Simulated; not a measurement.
# SrPrI: from a guess to a relaxed structure, part 4 of 4

The task: take a trial cell of SrPrI to zero force and stress.

DFT PBE, scalar-relativistic, plane waves, PAW; 4f electrons in the core of a trivalent norm-conserving potential.

### Step 5. Full relaxation

The end of the coarse run is made exact in the group found at a tolerance of 0.06 Å and reduced to its primitive cell.

input.yaml reads:

```yaml
crystal:
  lattice:
    - [6.2480130182, 0.0, 0.0]
    - [-3.1240065091, 5.4109379969, 0.0]
    - [0.0, 0.0, 6.8509801368]
  atoms:
    - { symbol: Sr, position: [0.3333333333, 0.6666666667, 0.25] }
    - { symbol: Sr, position: [0.6666666667, 0.3333333333, 0.75] }
    - { symbol: Pr, position: [0.0, 0.0, 0.0] }
    - { symbol: Pr, position: [0.0, 0.0, 0.5] }
    - { symbol: I, position: [0.3333333333, 0.6666666667, 0.75] }
    - { symbol: I, position: [0.6666666667, 0.3333333333, 0.25] }
basis:
  ecutwfc: 660
kpoints:
  mp_grid: { grid: [6, 6, 6] }
hamiltonian:
  xc: pbe
  pseudopotentials:
    kind: paw
    paw: { Pr: "pseudopotentials/pbe/nc/lanthanide_3plus/Pr.nc.paw" }
scf:
  occupations: { method: gaussian, width: 0.1 }
output:
  forces: true
  stress: true
  eigenvalues: true
relax:
  adjacent_minimum: "off"
  f_tol: 0.01
  max_steps: 80
  cell: { stress_tol: 0.05 }
```

The run is started by

```console
$ dft run input.yaml --threads 1 --pin off --max-ram 2560MiB --backend cpu --events-out ev --progress --plain --runs-dir out
```

What it wrote:

```text
Warning: RAYON_NUM_THREADS=1 ignored (pool sized by the plan → 1); use --threads N
Pr: read from a norm-conserving record beside PAW files; such a site has no one-centre terms, and under a hybrid no exact exchange with its core (scaled_semilocal), whatever hamiltonian.pseudopotentials.frozen_core_exchange says
Engine: dft, x86_64-unknown-linux-gnu
Pseudopotentials: kind: paw
Pseudopotential: Sr, paw, valence charge 10, recommended cutoff 420 eV (normal), Sr.paw
Pseudopotential: Pr, nc, valence charge 11, recommended cutoff 653.07327 eV (normal), <dir>
Pseudopotential: I, paw, valence charge 17, recommended cutoff 420 eV (normal), I.paw
Functional definition: PBE
  parameter kappa = 0.804
  parameter beta = 0.06672455060314922
  exchange = pbe_x(kappa = kappa, mu = beta*pi^2/3)
  correlation = pbe_c(beta = beta)
Crystal: 6 atoms, lattice volume = 231.615 Å³
Basis set: ecut = 660 eV, 8915 PW (Γ), exchange–correlation on 108×108×120 points (8 copies of the dense FFT grid, shifted against one another)
Bands: 46, of which v1, the nominal top of the filled ones, is band 38 counted from 1 (37 counted from 0)
Symmetry: 24 space group operations
Space group: P63/mmc (ITA 194), of the structure as read, at distance tolerance 6.1e-5 Å
k-points: 28 of 216
Non-local potential: Sr, projectors of the file, l = 0: 3, l = 1: 2, l = 2: 2
Non-local potential: Pr, projectors of the file, l = 0: 2, l = 1: 2, l = 2: 2, l = 3: 1
Non-local potential: I, projectors of the file, l = 0: 2, l = 1: 2, l = 2: 2, l = 3: 2
PAW form: soft (Blöchl's): semilocal exchange-correlation on the pseudo side does not see the compensation charge
PAW one-centre angular grid: Sr, 110 points (default); XC on 64 Gauss nodes
PAW one-centre angular grid: I, 590 points (default); XC on 64 Gauss nodes
Initial density: superposition of atomic densities (chi_scale 0.1, normalization cell, long waves kept (reshape's long-wave potential 0.00 eV rms))
Initial wavefunctions: pseudopotential atomic-orbital guess
Functional: x = pbe(κ = 0.804, μ = 0.2195149727645171), c = pbe(β = 0.06672455060314922)
SCF iter   1: F=—  HF=-24139.793303 eV  |F-HF|=—  |Δ(HF+E_count)|=         —  Δρ=9.17e-2  dr2=8.67e1  ethr=3.10e-3  ⟨swp⟩=9.1  Hψ=6598  notcnv=0
preconditioner: auto → Kerker (q_TF=auto, 2.266 Å⁻¹)  [metal: Δε(μ)=0.012 eV  Ē_g=4.043 eV  σ=0.100 eV  W_gap=0.07  n_scr=52 (ndim 8)  ℏωp=12.0 eV  f_vac=0.000  D(μ)=8.13/eV (n_scr^D=70)]
SCF iter   2: F=—  HF=-24125.065138 eV  |F-HF|=—  |Δ(HF+E_count)|=    1.47e1  Δρ=3.88e-2  dr2=1.56e1  ethr=3.10e-3  ⟨swp⟩=5.0  Hψ=3552  notcnv=0  defer=39
SCF iter   3: F=—  HF=-24121.244958 eV  |F-HF|=—  |Δ(HF+E_count)|=    3.82e0  Δρ=1.09e-2  dr2=1.07e0  ethr=3.10e-3  ⟨swp⟩=6.2  Hψ=2861  notcnv=0  defer=45
SCF iter   4: F=—  HF=-24121.015311 eV  |F-HF|=—  |Δ(HF+E_count)|=   2.30e-1  Δρ=4.38e-3  dr2=6.31e-2  ethr=1.40e-3  ⟨swp⟩=4.4  Hψ=2249  notcnv=0  defer=45
SCF iter   5: F=—  HF=-24121.013378 eV  |F-HF|=—  |Δ(HF+E_count)|=   1.93e-3  Δρ=9.29e-4  dr2=2.10e-3  ethr=8.30e-5  ⟨swp⟩=2.4  Hψ=1968  notcnv=0  defer=45
SCF iter   6: F=—  HF=-24121.013984 eV  |F-HF|=—  |Δ(HF+E_count)|=   6.06e-4  Δρ=2.32e-4  dr2=1.33e-4  ethr=2.77e-6  ⟨swp⟩=2.4  Hψ=2070  notcnv=0  defer=45
SCF iter   7: F=—  HF=-24121.014072 eV  |F-HF|=—  |Δ(HF+E_count)|=   8.76e-5  Δρ=7.83e-5  dr2=2.02e-5  ethr=1.75e-7  ⟨swp⟩=2.7  Hψ=2252  notcnv=0  defer=45
SCF iter   8: F=—  HF=-24121.014190 eV  |F-HF|=—  |Δ(HF+E_count)|=   1.18e-4  Δρ=2.30e-5  dr2=1.82e-6  ethr=2.66e-8  ⟨swp⟩=2.9  Hψ=2610  notcnv=0  defer=45
SCF iter   9: F=—  HF=-24121.014191 eV  |F-HF|=—  |Δ(HF+E_count)|=   2.72e-7  Δρ=6.23e-6  dr2=1.53e-7  ethr=2.39e-9  ⟨swp⟩=2.0  Hψ=2321  notcnv=0  defer=45
SCF iter  10: F=-24121.014191 eV  HF=-24121.014191 eV  |F-HF|=1.60e-9  |Δ(HF+E_count)|=   4.53e-8  Δρ=1.60e-6  dr2=1.13e-8  ethr=1.32e-10  ⟨swp⟩=19.5  Hψ=8003  notcnv=0
SCF 1 converged in 10 iterations: F = -24121.014191 eV  dr2 = 1.13e-8
relax step   1: F+E_penalty+E_count = -24121.01419055 eV  Δ(F+E_penalty+E_count) = +0.000e0 eV  max|allowed force component| = 1.018e-16 eV/Å  Δτ_max = 0.0000 Å  P = -0.375 GPa  Ω = 231.615 Å³  (10 SCF iters, dr2 threshold 1.00e-7 eV, accepted)
Crystal: 6 atoms, lattice volume = 229.002 Å³
Basis set: ecut = 660 eV, 8819 PW (Γ), exchange–correlation on 108×108×120 points (8 copies of the dense FFT grid, shifted against one another)
Initial density: handed on by an earlier stage of this run
Initial wavefunctions: those handed on with the density
iter 1 solved again at ethr=1.33e-5 eV; its pass at ethr=3.10e-3 eV (dr2=1.01e-2 eV) is discarded
SCF iter   1: F=—  HF=-24121.021698 eV  |F-HF|=—  |Δ(HF+E_count)|=         —  Δρ=1.06e-3  dr2=1.10e-2  ethr=1.33e-5  ⟨swp⟩=2.0  Hψ=6005  notcnv=0
preconditioner: auto → Kerker (q_TF=auto, 2.270 Å⁻¹)  [metal: Δε(μ)=0.028 eV  Ē_g=4.116 eV  σ=0.100 eV  W_gap=0.16  n_scr=52 (ndim 8)  ℏωp=11.0 eV  f_vac=0.000  D(μ)=9.90/eV (n_scr^D=84)]
SCF iter   2: F=—  HF=-24121.019684 eV  |F-HF|=—  |Δ(HF+E_count)|=   2.01e-3  Δρ=6.04e-4  dr2=3.84e-3  ethr=1.33e-5  ⟨swp⟩=1.2  Hψ=1294  notcnv=0
SCF iter   3: F=—  HF=-24121.018743 eV  |F-HF|=—  |Δ(HF+E_count)|=   9.42e-4  Δρ=1.65e-4  dr2=7.97e-5  ethr=5.05e-6  ⟨swp⟩=2.0  Hψ=1582  notcnv=0
SCF iter   4: F=—  HF=-24121.018865 eV  |F-HF|=—  |Δ(HF+E_count)|=   1.22e-4  Δρ=5.70e-5  dr2=1.49e-5  ethr=1.05e-7  ⟨swp⟩=2.1  Hψ=2005  notcnv=0
SCF iter   5: F=—  HF=-24121.018863 eV  |F-HF|=—  |Δ(HF+E_count)|=   1.52e-6  Δρ=9.97e-6  dr2=5.10e-7  ethr=1.96e-8  ⟨swp⟩=2.9  Hψ=2589  notcnv=0
SCF iter   6: F=-24121.018863 eV  HF=-24121.018863 eV  |F-HF|=9.46e-10  |Δ(HF+E_count)|=   5.18e-8  Δρ=2.85e-6  dr2=2.96e-8  ethr=5.36e-10  ⟨swp⟩=9.9  Hψ=6239  notcnv=0
SCF 2 converged in 6 iterations: F = -24121.018863 eV  dr2 = 2.96e-8
relax step   2: F+E_penalty+E_count = -24121.01886312 eV  Δ(F+E_penalty+E_count) = -4.673e-3 eV  max|allowed force component| = 8.327e-17 eV/Å  Δτ_max = 0.0000 Å  P = -0.197 GPa  Ω = 229.002 Å³  energy of the carried Pulay correction = +2.037e-5 eV  (6 SCF iters, dr2 threshold 4.07e-7 eV, accepted)
Crystal: 6 atoms, lattice volume = 225.435 Å³
Basis set: ecut = 660 eV, 8663 PW (Γ), exchange–correlation on 108×108×120 points (8 copies of the dense FFT grid, shifted against one another)
iter 1 solved again at ethr=2.29e-5 eV; its pass at ethr=3.10e-3 eV (dr2=1.74e-2 eV) is discarded
SCF iter   1: F=—  HF=-24121.026533 eV  |F-HF|=—  |Δ(HF+E_count)|=         —  Δρ=1.39e-3  dr2=1.71e-2  ethr=2.29e-5  ⟨swp⟩=2.0  Hψ=7028  notcnv=0
preconditioner: auto → Kerker (q_TF=auto, 2.276 Å⁻¹)  [metal: Δε(μ)=0.046 eV  Ē_g=4.136 eV  σ=0.100 eV  W_gap=0.25  n_scr=52 (ndim 8)  ℏωp=11.1 eV  f_vac=0.000  D(μ)=9.50/eV (n_scr^D=82)]
SCF iter   2: F=—  HF=-24121.023189 eV  |F-HF|=—  |Δ(HF+E_count)|=   3.34e-3  Δρ=8.27e-4  dr2=6.44e-3  ethr=2.24e-5  ⟨swp⟩=1.1  Hψ=1294  notcnv=0
SCF iter   3: F=—  HF=-24121.021576 eV  |F-HF|=—  |Δ(HF+E_count)|=   1.61e-3  Δρ=2.46e-4  dr2=1.65e-4  ethr=8.47e-6  ⟨swp⟩=2.1  Hψ=1620  notcnv=0
SCF iter   4: F=—  HF=-24121.021602 eV  |F-HF|=—  |Δ(HF+E_count)|=   2.58e-5  Δρ=7.78e-5  dr2=3.20e-5  ethr=2.18e-7  ⟨swp⟩=2.4  Hψ=2031  notcnv=0
SCF iter   5: F=—  HF=-24121.021708 eV  |F-HF|=—  |Δ(HF+E_count)|=   1.07e-4  Δρ=1.25e-5  dr2=8.54e-7  ethr=4.21e-8  ⟨swp⟩=2.2  Hψ=1911  notcnv=0
SCF iter   6: F=-24121.021708 eV  HF=-24121.021708 eV  |F-HF|=9.25e-9  |Δ(HF+E_count)|=   9.81e-8  Δρ=3.46e-6  dr2=3.29e-8  ethr=1.90e-10  ⟨swp⟩=11.1  Hψ=7032  notcnv=0
SCF 3 converged in 6 iterations: F = -24121.021708 eV  dr2 = 3.29e-8
relax step   3: F+E_penalty+E_count = -24121.02170848 eV  Δ(F+E_penalty+E_count) = -2.845e-3 eV  max|allowed force component| = 1.619e-16 eV/Å  Δτ_max = 0.0000 Å  P = +0.007 GPa  Ω = 225.435 Å³  energy of the carried Pulay correction = +4.837e-5 eV  (6 SCF iters, dr2 threshold 1.44e-7 eV, accepted)
Crystal: 6 atoms, lattice volume = 225.074 Å³
iter 1 solved again at ethr=2.76e-7 eV; its pass at ethr=3.10e-3 eV (dr2=2.10e-4 eV) is discarded
SCF iter   1: F=—  HF=-24121.021839 eV  |F-HF|=—  |Δ(HF+E_count)|=         —  Δρ=1.83e-4  dr2=1.82e-4  ethr=2.76e-7  ⟨swp⟩=3.1  Hψ=6966  notcnv=0
preconditioner: auto → Kerker (q_TF=auto, 2.277 Å⁻¹)  [metal: Δε(μ)=0.007 eV  Ē_g=4.193 eV  σ=0.100 eV  W_gap=0.04  n_scr=52 (ndim 8)  ℏωp=11.1 eV  f_vac=0.000  D(μ)=9.48/eV (n_scr^D=82)]
SCF iter   2: F=—  HF=-24121.021799 eV  |F-HF|=—  |Δ(HF+E_count)|=   3.96e-5  Δρ=1.08e-4  dr2=6.94e-5  ethr=2.39e-7  ⟨swp⟩=1.4  Hψ=1309  notcnv=0
SCF iter   3: F=—  HF=-24121.021777 eV  |F-HF|=—  |Δ(HF+E_count)|=   2.17e-5  Δρ=2.45e-5  dr2=1.43e-6  ethr=9.13e-8  ⟨swp⟩=2.0  Hψ=1604  notcnv=0
SCF iter   4: F=—  HF=-24121.021888 eV  |F-HF|=—  |Δ(HF+E_count)|=   1.10e-4  Δρ=9.40e-6  dr2=2.46e-7  ethr=1.88e-9  ⟨swp⟩=2.5  Hψ=2125  notcnv=0
SCF iter   5: F=-24121.021888 eV  HF=-24121.021888 eV  |F-HF|=6.53e-9  |Δ(HF+E_count)|=   2.07e-8  Δρ=1.91e-6  dr2=1.37e-8  ethr=2.55e-11  ⟨swp⟩=6.9  Hψ=7421  notcnv=0
SCF 4 converged in 5 iterations: F = -24121.021888 eV  dr2 = 1.37e-8
relax step   4: F+E_penalty+E_count = -24121.02188769 eV  Δ(F+E_penalty+E_count) = -1.792e-4 eV  max|allowed force component| = 1.557e-16 eV/Å  Δτ_max = 0.0000 Å  P = +0.009 GPa  Ω = 225.074 Å³  energy of the carried Pulay correction = +5.117e-5 eV  (5 SCF iters, dr2 threshold 1.94e-8 eV, accepted)
Initial wavefunctions: pseudopotential atomic-orbital guess (no wavefunctions were taken with the density)
iter 1 solved again at ethr=1.90e-7 eV; its pass at ethr=3.10e-3 eV (dr2=1.45e-4 eV) is discarded
SCF iter   1: F=—  HF=-24121.021913 eV  |F-HF|=—  |Δ(HF+E_count)|=         —  Δρ=6.22e-6  dr2=2.37e-8  ethr=1.90e-7  ⟨swp⟩=5.9  Hψ=11461  notcnv=0
eigensolver tolerance schedule: the retry pair's looser diagonalisation over-reported the residual by 6101.56 of it (diagonalisation noise at 0.60 of the residual, at the tolerance the schedule requests for it); recorded, not acted on — ethr = c·dr2/N_el stays at c = 1.0e-1
preconditioner: auto → Kerker (q_TF=auto, 2.277 Å⁻¹)  [metal: Δε(μ)=0.008 eV  Ē_g=4.196 eV  σ=0.100 eV  W_gap=0.04  n_scr=52 (ndim 8)  ℏωp=11.1 eV  f_vac=0.000  D(μ)=9.49/eV (n_scr^D=82)]
SCF iter   2: F=—  HF=-24121.021830 eV  |F-HF|=—  |Δ(HF+E_count)|=   8.29e-5  Δρ=3.15e-6  dr2=5.29e-9  ethr=3.12e-11  ⟨swp⟩=3.9  Hψ=3664  notcnv=0
SCF iter   3: F=—  HF=-24121.021830 eV  |F-HF|=—  |Δ(HF+E_count)|=   1.27e-8  Δρ=7.25e-7  dr2=1.33e-9  ethr=6.96e-12  ⟨swp⟩=2.0  Hψ=2076  notcnv=0
SCF iter   4: F=—  HF=-24121.021830 eV  |F-HF|=—  |Δ(HF+E_count)|=  3.06e-10  Δρ=3.02e-7  dr2=1.95e-10  ethr=1.76e-12  ⟨swp⟩=2.7  Hψ=2105  notcnv=0
SCF iter   5: F=-24121.021830 eV  HF=-24121.021830 eV  |F-HF|=7.28e-12  |Δ(HF+E_count)|=  5.09e-11  Δρ=8.08e-8  dr2=1.84e-11  ethr=1.00e-12  ⟨swp⟩=10.0  Hψ=6183  notcnv=0
SCF 5 converged in 5 iterations: F = -24121.021830 eV  dr2 = 1.84e-11
relax step   5: F+E_penalty+E_count = -24121.02183017 eV  Δ(F+E_penalty+E_count) = +5.752e-5 eV  max|allowed force component| = 1.480e-16 eV/Å  Δτ_max = 0.0000 Å  P = +0.010 GPa  Ω = 225.074 Å³  stress off target by 3.14e-2 GPa  SCF on the basis re-selected at this cell (its energy is not comparable with the rows above)  (5 SCF iters)
basis re-selected at this cell: Δ(F+E_penalty+E_count) = +5.752e-5 eV, ΔP = +0.000 GPa vs the last step (what re-selecting the basis moved, of the pressure what is left beyond the Pulay correction that the steps carried, after the strain that the cell walked since its last selection, with what the two solves' SCF thresholds leave and, on support functions, any second-order correction that the steps lacked; it is no measure of the basis error at this ecutwfc). This SCF's stress stands 3.14e-2 GPa from its target on what of the cell is left free (relax.cell.stress_tol is 5.00e-2 GPa) and its largest allowed force component is 1.48e-16 eV/Å (relax.f_tol is 1.00e-2 eV/Å): within both
SCF converged after 5 iterations
Free energy (F): -24121.021830 eV
Harris-Foulkes:  -24121.021830 eV  (|F-HF|=7.28e-12)
Internal energy: -24120.974378 eV  (E = F + TS)
E sigma→0 (E₀):  -24120.998104 eV
Entropy (-TS):   -0.047452 eV (-7.909 meV/atom)
Fermi energy:    9.490571 eV
--- Per-component energies (eV) ---
  E_band       = -1077.798948
  E_kinetic    = 1334.982217
  E_local      = -6196.585814  (includes V_loc(G=0)·N_el)
  E_nonlocal   = 345.555256
  E_hartree    = 2639.067485
  E_xc         = -1067.645386
  E_vxc        = -928.001620  (∫ρ·V_xc dr)
  E_paw        = -15020.437758  (= ΣΔE_a)
  E_vpaw       = -911.883551  (= ΣTr[D̂ρ^β])
  E_aug_tail   = -0.000048  (compensation charges beyond the density's cutoff)
  E_ewald      = -6155.910331
  E_smearing   = -0.047452  (= −TS)
  E_closure    = -0.000000  (closes the sum)
  Σ components = -24121.021830   (vs F -24121.021830, Δ=0.00e0)
--- Forces (eV/Å), atoms counted from 1 ---
  atom   1  Sr    -0.00000000     0.00000000    -0.00000000
  atom   2  Sr     0.00000000    -0.00000000     0.00000000
  atom   3  Pr    -0.00000000     0.00000000     0.00000000
  atom   4  Pr     0.00000000    -0.00000000     0.00000000
  atom   5  I      0.00000000    -0.00000000    -0.00000000
  atom   6  I     -0.00000000     0.00000000     0.00000000
  max |Σ_I F_I| component: 3.01e-17 eV/Å
--- Stress (GPa, compression-positive) ---
       -0.000848      -0.000000      -0.000000
       -0.000000      -0.000848      -0.000000
       -0.000000      -0.000000       0.031448
  P = ⅓ Tr σ = 0.0099 GPa (0.099 kbar)
--- Band table (eV; the first three rows and the last of 28) ---
  k-point 0: bands = ["-37.5198", "-37.5198", "-37.5198", "-37.5198", "-37.5182", "-37.5182", "-37.5133", "-37.5133", "-37.5133", "-37.5133", "-27.4402", "-27.3281", "-26.7400", "-26.7386", "-9.7894", "-9.4865", "-9.4865", "-9.3175", "-9.3175", "-8.8744", "-8.8419", "-8.7731", "-8.7731", "-8.7247", "-8.7247", "-8.6556", "-5.1295", "-4.9755", "4.2795", "4.3786", "4.3786", "4.9433", "4.9433", "5.2436", "7.2991", "8.7473", "8.7473", "8.8767", "9.0795", "9.0795", "10.1282", "11.2857", "11.2857", "11.3750", "11.3750", "11.6175"]
  k-point 1: bands = ["-37.5198", "-37.5198", "-37.5198", "-37.5198", "-37.5182", "-37.5182", "-37.5133", "-37.5133", "-37.5133", "-37.5133", "-27.4328", "-27.3357", "-26.7399", "-26.7387", "-9.7213", "-9.4758", "-9.4758", "-9.3296", "-9.3296", "-8.8765", "-8.8536", "-8.7692", "-8.7692", "-8.7358", "-8.7275", "-8.7275", "-5.1009", "-4.9673", "4.2226", "4.4044", "4.4044", "4.8878", "4.8878", "4.9900", "7.5531", "8.8465", "8.8465", "9.1838", "9.2013", "9.2013", "10.0369", "11.1537", "11.1537", "11.3229", "11.3229", "11.4513"]
  k-point 2: bands = ["-37.5198", "-37.5198", "-37.5198", "-37.5198", "-37.5182", "-37.5182", "-37.5133", "-37.5133", "-37.5133", "-37.5133", "-27.4126", "-27.3565", "-26.7396", "-26.7389", "-9.5308", "-9.4463", "-9.4463", "-9.3620", "-9.3620", "-8.9776", "-8.8786", "-8.8515", "-8.7593", "-8.7593", "-8.7353", "-8.7353", "-5.0359", "-4.9583", "4.1492", "4.4812", "4.4812", "4.5400", "4.7542", "4.7542", "8.1407", "9.1130", "9.1130", "9.4347", "9.4347", "9.5514", "9.9346", "10.9019", "10.9019", "11.1528", "11.1528", "11.4421"]
  k-point 27: bands = ["-37.5198", "-37.5198", "-37.5198", "-37.5198", "-37.5182", "-37.5182", "-37.5133", "-37.5133", "-37.5133", "-37.5133", "-27.3842", "-27.3842", "-26.7398", "-26.7398", "-9.4442", "-9.4442", "-9.3939", "-9.3939", "-9.2717", "-9.2717", "-8.8531", "-8.8531", "-8.7475", "-8.7475", "-8.7436", "-8.7436", "-4.9299", "-4.9299", "4.0252", "4.0252", "4.5990", "4.5990", "4.8144", "4.8144", "9.5402", "9.5402", "9.7437", "9.7437", "9.8146", "9.8146", "10.3491", "10.3491", "10.3701", "10.3701", "11.0914", "11.0914"]
--- Relaxed structure (4 steps of the walk, 4 accepted, 1 SCFs on fresh bases) ---
  F+E_penalty+E_count = -24121.02183017 eV   max|allowed force component| = 1.480e-16 eV/Å   (the final SCF, on the basis selected at the relaxed cell)
  cell:  # Å, volume = 225.0740 Å³
    - [6.172981022278009, 3.2656935650937e-34, 7.184525843206143e-34]
    - [-3.0864905111390044, 5.345958382371989, -5.996210471697609e-34]
    - [1.2085371089585162e-33, -3.7598932278709387e-34, 6.820319982927021]
  atoms:
    - { symbol: Sr, position: [0.3333333333333334, 0.6666666666666669, 0.25] }
    - { symbol: Sr, position: [0.6666666666666669, 0.3333333333333334, 0.75] }
    - { symbol: Pr, position: [-9.273046082500863e-36, -4.31630231530493e-35, 4.88051097639575e-38] }
    - { symbol: Pr, position: [3.3725015073415194e-35, -1.022997635359672e-34, 0.5] }
    - { symbol: I, position: [0.3333333333333334, 0.6666666666666669, 0.75] }
    - { symbol: I, position: [0.6666666666666669, 0.3333333333333334, 0.25] }
```

It took 7.2 min on 1 thread of Intel Xeon at 2.50GHz (Skylake/Cascade Lake), shared host; peak memory 0.84 GiB.

Step by step:

| step | E - E(step 1) (eV/cell) | largest force component (eV/Å) | pressure (GPa) | volume (Å³) |
| --- | --- | --- | --- | --- |
| 1 | 0.0000 | 0.0000 | -0.37 | 231.62 |
| 2 | -0.0047 | 0.0000 | -0.20 | 229.00 |
| 3 | -0.0075 | 0.0000 | 0.01 | 225.43 |
| 4 | -0.0077 | 0.0000 | 0.01 | 225.07 |
| 5 | -0.0076 | 0.0000 | 0.01 | 225.07 |

Step 1 is the start. Step 5 repeats the geometry before it on a plane-wave basis chosen anew for that cell, so its energy need not be comparable with the rows above.

|  | before | after | change |
| --- | --- | --- | --- |
| a (Å) | 6.248 | 6.173 | -1.2 % |
| b (Å) | 6.248 | 6.173 | -1.2 % |
| c (Å) | 6.851 | 6.820 | -0.4 % |
| volume (Å³/atom) | 38.60 | 37.51 | -2.8 % |
| shortest distance (Å) | 3.425 | 3.410 | -0.4 % |
| space group (0.01 Å) | P6_3/mmc | P6_3/mmc | same |

Forces and stress were held to the start's 24 operations: a distortion of lower symmetry was not tested.

### Step 6. Outcome

The summary covers parts 1 to 4. Changes of volume or cell count from the first structure of part 1.

| quantity | value |
| --- | --- |
| symmetry at the end (tolerance 0.05 Å) | space group P6_3/mmc (No. 194) |
| conventional cell | a = 6.173 Å, b = 6.173 Å, c = 6.820 Å, α = 90.00°, β = 90.00°, γ = 120.00° |
| volume | 37.51 Å³/atom |
| energy over the elements | -0.27 eV/atom |
| gap on the mesh | none (metal) |

**Reading.** The space group P6_3/mmc (No. 194) is kept, and the volume per atom grows by 2.1 % from the first guess. It lies below the elements, which doesn't yet make it stable: competing phases were not computed in this session. No finished test with a distortion of lower symmetry is shown, so the end may be a saddle point. Spin-orbit coupling is left out for I, Pr. The lanthanide's 4f electrons sit in the core of its potential, so it is trivalent by construction and shows no f bands or moments.

